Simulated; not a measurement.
# CAM-B3LYP-D4/x2c-TZVPall (sfX2C) run of GeH3Cl (SMILES [Cl][GeH3])

Aim: the energy change on altering one bond length of GeH3Cl at CAM-B3LYP-D4/x2c-TZVPall (sfX2C), from 2 runs. 

Program for the calculation: unnamed code.

9 further runs of the same task are left out: 2 for a known fault of the program, 2 that didn't finish, 5 set aside as unsound or not needed.

### 1 Starting point

GeH3Cl has 5 atoms, charge 0, and is taken as a singlet. As SMILES, `[Cl][GeH3]`. Geometry: relaxed at PBE0-D4/def2-TZVP.

Bond lengths: Cl1–Ge2 2.155 Å, Ge2–H3 1.532 Å, Ge2–H4 1.532 Å, Ge2–H5 1.532 Å. Angles: Cl1–Ge2–H3 107.1°, Cl1–Ge2–H4 107.1°, Cl1–Ge2–H5 107.1°, H3–Ge2–H4 111.7°, H3–Ge2–H5 111.7°, H4–Ge2–H5 111.7°.

### 2 The energy at CAM-B3LYP-D4/x2c-TZVPall (sfX2C)

The input, input.yaml:

```yaml
crystal:
  periodic: [false, false, false]
  atoms:
    - {symbol: Cl, position_ang: [-1.875800, -0.025100, 0.641300]}
    - {symbol: Ge, position_ang: [0.161800, -0.013900, -0.060600]}
    - {symbol: H, position_ang: [0.160400, 0.656200, -1.438100]}
    - {symbol: H, position_ang: [0.619000, -1.473700, -0.140600]}
    - {symbol: H, position_ang: [0.984500, 0.782900, 0.956700]}
basis:
  gaussian: {orbitals: x2c-TZVPall.json}
magnetization: {spin_polarized: false}
hamiltonian: {xc: {name: CAM-B3LYP}, dispersion: d4}
accuracy: high
```

The basis set x2c-TZVPall is read from a file made from the Basis Set Exchange's data (not shown).

On the command line:

```
$ dft run input.yaml --threads 1 --pin off --max-ram 2610MiB --events-out events.jsonl --progress --plain --runs-dir runs
```

Output:

```text
Warning: RAYON_NUM_THREADS=1 ignored (pool sized by the plan → 1); use --threads N
Functional definition: CAM-B3LYP
  name "CAM-B3LYP"
  parameter alpha = 0.19
  parameter beta = 0.46
  parameter omega = 0.33/bohr
  parameter ac = 0.81
  exchange = (1 - alpha - beta)*b88_x + beta*b88_x_sr(omega) + alpha*exact_x + beta*exact_x_lr(omega)
  correlation = (1 - ac)*vwn5_c + ac*lyp_c
1682 factors; integrals over basis functions are off by at most 4.6e-9 eV
351 factors; integrals over basis functions are off by at most 2.8e-9 eV
mean field evaluation 1: about -69726.4596 eV, gradient 2.2e1 eV
mean field evaluation 2: about -69726.4893 eV, gradient 2.4e1 eV
mean field evaluation 4: about -69727.0019 eV, gradient 1.2e0 eV
mean field evaluation 8: about -69727.0488 eV, gradient 1.3e-2 eV
mean field evaluation 16: about -69727.0488 eV, gradient 4.9e-6 eV
mean field -69727.04879653 eV, -2562.4217805814 hartree, gradient 2.2e-8 eV, S^2 0.000000; 0 other end points of the search recorded, 0 dependent functions left out
reference -69727.04881432 eV, -2562.4217812349 hartree; 26, 26 occupied and 77, 77 virtual orbitals, 1682 factors
Total energy: -69727.11338600 eV, -2562.4241542004 hartree
Relativity: scalar
```

Wall time 14 s (1 thread of Arm Neoverse N1, shared host); peak memory 0.35 GiB.

### 3 The distorted shape, same level

input.yaml, as its differences from that of step 2:

```diff
@@ -3,3 +3,3 @@
   atoms:
-    - {symbol: Cl, position_ang: [-1.875800, -0.025100, 0.641300]}
+    - {symbol: Cl, position_ang: [-1.672020, -0.023980, 0.571103]}
     - {symbol: Ge, position_ang: [0.161800, -0.013900, -0.060600]}
```

The basis set x2c-TZVPall is read from a file made from the Basis Set Exchange's data (not shown).

On the command line:

```
$ dft run input.yaml --threads 1 --pin off --max-ram 2610MiB --events-out events.jsonl --progress --plain --runs-dir runs
```

Output, shortened:

```text
Warning: RAYON_NUM_THREADS=1 ignored (pool sized by the plan → 1); use --threads N
Functional definition: CAM-B3LYP
  name "CAM-B3LYP"
[...]
1701 factors; integrals over basis functions are off by at most 4.8e-9 eV
346 factors; integrals over basis functions are off by at most 1.7e-9 eV
[...]
mean field -69726.50424188 eV, -2562.4017685670 hartree, gradient 2.1e-8 eV, S^2 0.000000; 0 other end points of the search recorded, 0 dependent functions left out
reference -69726.50425934 eV, -2562.4017692088 hartree; 26, 26 occupied and 77, 77 virtual orbitals, 1701 factors
Total energy: -69726.57003115 eV, -2562.4041862781 hartree
Relativity: scalar
```

Run time: 14 s. Hardware: 1 thread of Arm Neoverse N1, shared host; peak memory 0.35 GiB.

### 4 Outcome

At CAM-B3LYP-D4/x2c-TZVPall (sfX2C):

| quantity | value |
| --- | --- |
| first shape: total energy | -2562.42415 Eh |
| first shape: dispersion energy | -6.23 kJ/mol |
| distorted shape: total energy | -2562.40419 Eh |
| distorted shape: dispersion energy | -6.35 kJ/mol |
| energy change with the Cl1–Ge2 bond shortened from 2.155 to 1.940 Å | 0.543 eV |

**Reading.** With the Cl1–Ge2 bond shortened from 2.155 to 1.940 Å the energy rises by 0.54 eV (12.5 kcal/mol). The first shape isn't relaxed at this level, so the change isn't measured from a minimum.
